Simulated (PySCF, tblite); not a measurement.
# C₂H₇GeNO: geometry, infrared bands, NMR shifts and spin-spin couplings, part 2 of 2

tblite 0.8.0 and PySCF 2.14.0. Atoms count from 0. Earlier steps stand in the parts before.

## Step 5: J couplings: B3LYP/pcSseg-1+pcJ-1

What the job is given:

```
{"job": {"kind": "j", "xc": "B3LYP", "basis": "pcJ-1"}, "charge": 0, "multiplicity": 1}
C     -1.235772    -0.972843     0.092589
N     -0.241225     0.065554    -0.026774
Ge     1.632764    -0.039298     0.095645
C     -0.550567     1.335454    -0.258375
O      0.337982     2.165883    -0.349270
H     -0.725861    -1.914512     0.289647
H     -1.922929    -0.765431     0.916516
H     -1.813408    -1.070799    -0.829749
H      1.812316    -1.513275     0.355434
H      2.231111     0.350112    -1.209629
H      2.093007     0.767844     1.257957
H     -1.616220     1.590625    -0.360017
```

With the program's defaults for keys left out, this is: B3LYP/pcJ-1 Ge:pcSseg-1 indirect spin-spin coupling, non-relativistic, gas phase.

The program printed:

```text
coarse grid: 45384 points
cycle   1  E = -2287.0715784010  dE =  2.393e-03  |g| = 1.234e+00  |ddm| = 2.923e+00
cycle   2  E = -2286.3549134564  dE =  7.167e-01  |g| = 2.208e+00  |ddm| = 2.429e+00
cycle   3  E = -2287.1876944525  dE = -8.328e-01  |g| = 5.957e-01  |ddm| = 2.138e+00
cycle   4  E = -2287.2479556199  dE = -6.026e-02  |g| = 1.391e-01  |ddm| = 4.183e-01
cycle   5  E = -2287.2502420030  dE = -2.286e-03  |g| = 7.441e-02  |ddm| = 1.199e-01
cycle   6  E = -2287.2512572570  dE = -1.015e-03  |g| = 1.219e-02  |ddm| = 4.983e-02
cycle   7  E = -2287.2512819799  dE = -2.472e-05  |g| = 1.944e-03  |ddm| = 1.023e-02
cycle   8  E = -2287.2512828020  dE = -8.222e-07  |g| = 3.992e-04  |ddm| = 2.295e-03
final grid: 95264 points
cycle   9  E = -2287.2512861741  dE = -1.545e-08  |g| = 7.121e-04  |ddm| = 1.831e-03
cycle  10  E = -2287.2512857967  dE =  3.774e-07  |g| = 1.586e-03  |ddm| = 1.542e-03
cycle  11  E = -2287.2512862698  dE = -4.731e-07  |g| = 1.618e-04  |ddm| = 1.063e-03
cycle  12  E = -2287.2512862739  dE = -4.173e-09  |g| = 1.911e-05  |ddm| = 1.128e-04
cycle  13  E = -2287.2512862740  dE = -5.912e-11  |g| = 6.228e-06  |ddm| = 1.774e-05
converged SCF energy = -2287.2512862740

Indirect spin-spin couplings (Hz)
  i      j    bonds     total        FC       PSO       DSO        SD
  0 C    1 N    1     -9.378    -8.480    -0.056    -0.133    -0.709
  0 C    3 C    2      1.893     2.112    -0.221     0.002         -
  0 C    4 O    3      0.313     0.071     0.179     0.063         -
  0 C    5 H    1    142.016   140.564     0.614     0.838         -
  0 C    6 H    1    141.978   140.527     0.657     0.794         -
  0 C    7 H    1    142.078   140.627     0.656     0.794         -
  0 C    8 H    3      1.375     1.265    -0.028     0.139         -
  0 C    9 H    3      1.368     1.685     0.229    -0.546         -
  0 C   10 H    3      1.368     1.685     0.229    -0.546         -
  0 C   11 H    3      2.319     2.252    -0.037     0.103         -
  1 N    3 C    1    -12.130   -16.131     4.296    -0.172    -0.123
  1 N    4 O    2      2.092     2.947    -2.223     0.000     1.367
  1 N    5 H    2     -0.102     0.210    -0.166    -0.100    -0.046
  1 N    6 H    2      0.503     0.731    -0.188    -0.046     0.007
  1 N    7 H    2      0.487     0.713    -0.186    -0.047     0.007
  1 N    8 H    2     -8.263    -8.402     0.052     0.085     0.001
  1 N    9 H    2     -1.369    -1.565    -0.038     0.225     0.009
  1 N   10 H    2     -1.367    -1.563    -0.038     0.225     0.009
  1 N   11 H    2    -14.823   -15.332     0.469     0.020     0.020
  3 C    4 O    1     27.051    13.503    13.671    -0.124         -
  3 C    5 H    3     13.439    13.422     0.462    -0.446         -
  3 C    6 H    3      2.506     2.612    -0.193     0.087         -
  3 C    7 H    3      2.349     2.454    -0.186     0.081         -
  3 C    8 H    3      1.530     2.094     0.302    -0.865         -
  3 C    9 H    3     -0.222     0.059    -0.095    -0.186         -
  3 C   10 H    3     -0.219     0.061    -0.095    -0.185         -
  3 C   11 H    1    189.424   188.852    -0.825     1.397         -
  4 O    6 H    4     -0.403    -0.611     0.019     0.189         -
  4 O    7 H    4     -0.420    -0.625     0.016     0.189         -
  4 O    8 H    4     -5.368    -5.886    -0.054     0.573         -
  4 O    9 H    4     -3.045    -3.073     0.179    -0.152         -
  4 O   10 H    4     -3.055    -3.081     0.178    -0.152         -
  4 O   11 H    2     -8.764   -10.403     1.327     0.312         -
  5 H    6 H    2    -14.187   -14.547     2.619    -2.259         -
  5 H    7 H    2    -14.116   -14.477     2.623    -2.262         -
  5 H    8 H    4      0.935    -0.410    -1.514     2.859         -
  5 H    9 H    4     -0.851     0.531     0.626    -2.008         -
  5 H   10 H    4     -0.820     0.551     0.616    -1.987         -
  5 H   11 H    4     -0.332    -0.394     1.775    -1.713         -
  6 H    7 H    2    -10.697   -10.973     2.645    -2.368         -
  6 H    9 H    4     -0.447     0.645     1.337    -2.429         -
  6 H   10 H    4     -0.943    -0.468     0.582    -1.057         -
  6 H   11 H    4     -0.351    -0.487    -0.704     0.840         -
  7 H    9 H    4     -0.951    -0.477     0.572    -1.046         -
  7 H   10 H    4     -0.487     0.613     1.337    -2.437         -
  7 H   11 H    4     -0.357    -0.490    -0.670     0.802         -
  8 H    9 H    2     18.658    22.479     1.167    -4.987         -
  8 H   10 H    2     18.665    22.481     1.165    -4.982         -
  8 H   11 H    4     -1.108    -0.111     1.452    -2.449         -
  9 H   10 H    2     15.431    19.872     1.344    -5.785         -
  9 H   11 H    4     -0.485    -0.101     1.345    -1.729         -
 10 H   11 H    4     -0.484    -0.102     1.343    -1.726         -
```

Run time: 65 s. Hardware: 1 thread of Arm Neoverse N1, shared host; peak memory 0.97 GiB.

A choice of the couplings up to four bonds, sorted by the number of bonds, with means over like pairs; isotopes 13C, 1H, 15N, 17O:

```
  pair  bonds  J (Hz)  Fermi contact (Hz)  dihedral (°)
C3–H11      1   189.4               188.9             –
 C0–H5      1   142.0               140.6             –
 C3–O4      1    27.1                13.5             –
 N1–C3      1   -12.1               -16.1             –
 C0–N1      1    -9.4                -8.5             –
 H8–H9      2    17.6                21.6             –
N1–H11      2   -14.8               -15.3             –
 H5–H6      2   -13.0               -13.3             –
O4–H11      2    -8.8               -10.4             –
 N1–H8      2    -3.7                -3.8             –
 N1–O4      2     2.1                 2.9             –
 C0–C3      2     1.9                 2.1             –
 C3–H5      3     6.1                 6.2             –
C0–H11      3     2.3                 2.3             0
 C0–H8      3     1.4                 1.5             –
 O4–H8      4    -3.8                -4.0             –
```

The spin-dipole term was solved for some atoms only; pairs without it lack that part.

The response was solved for the nuclei of C, H, N alone, so couplings that need other nuclei can be missing.

Quadrupole couplings from the field gradients of the same density:

```
atom  isotope  eQq/h (MHz)     η
 Ge2     73Ge        -78.7  0.27
  O4      17O        8.646  0.08
  N1      14N       -3.532  0.47
```

Shifts (PBE0/pcSseg-1, unscaled) and these couplings together give the proton spectrum at 600 MHz below.

1H NMR δ 8.39 (s, 1H), 4.51 (s, 3H), 3.12 (s, 3H).

## Step 6: Summary of results

This closing draws on all 2 parts.

| quantity | value |
| --- | --- |
| strongest single infrared mode (GFN2-xTB) | 1679 cm⁻¹, 514 km/mol |
| zero-point energy (GFN2-xTB) | 52.7 kcal/mol |
| 13C shifts against TMS (PBE0/pcSseg-1) | 173.3, 31.1 ppm |
| 1H shifts against TMS (PBE0/pcSseg-1, means over atoms taken as alike) | 8.39, 4.51, 3.12 ppm |
| 15N shifts against NH3 (PBE0/pcSseg-1) | 123.5 ppm |
| 73Ge shifts against GeMe4 (PBE0/pcSseg-1) | -154 ppm |
| 17O shifts against H2O (PBE0/pcSseg-1) | 444.9 ppm |
| surface potential, least and greatest | -1.95 V and 1.11 V |
| largest coupling of the table (B3LYP/pcSseg-1+pcJ-1) | 1J(C,H) C3–H11, 189.4 Hz |

Relaxing lowered the energy by 0.575 eV in 99 steps; the close pair that moved most is N1–C3, from 1.428 to 1.327 Å. No mode is imaginary among the 30: a minimum at this level. The strongest single mode, at 1679 cm⁻¹, moves mainly C3 and O4. Unscaled tight-binding wavenumbers are off by several per cent, some by more. Its intensities can rank the bands wrongly. The most deshielded carbon is C3 (amide carbonyl carbon), at 173.3 ppm: it is a carbonyl in resonance with an O or N lone pair, the region of acids, esters and amides. At PBE0/pcSseg-1: The largest span, 622 ppm, is at O4, where the paramagnetic term is -511 ppm. Of the pairs tabulated at B3LYP/pcSseg-1+pcJ-1, C3–H11 couples most strongly (189.4 Hz; Fermi contact 188.9 Hz). Couplings across rotatable bonds belong to this one conformer; where others are populated, the observed values are averages. Spin-orbit coupling is left out, which matters for shieldings and couplings at and beside the heavy atoms.
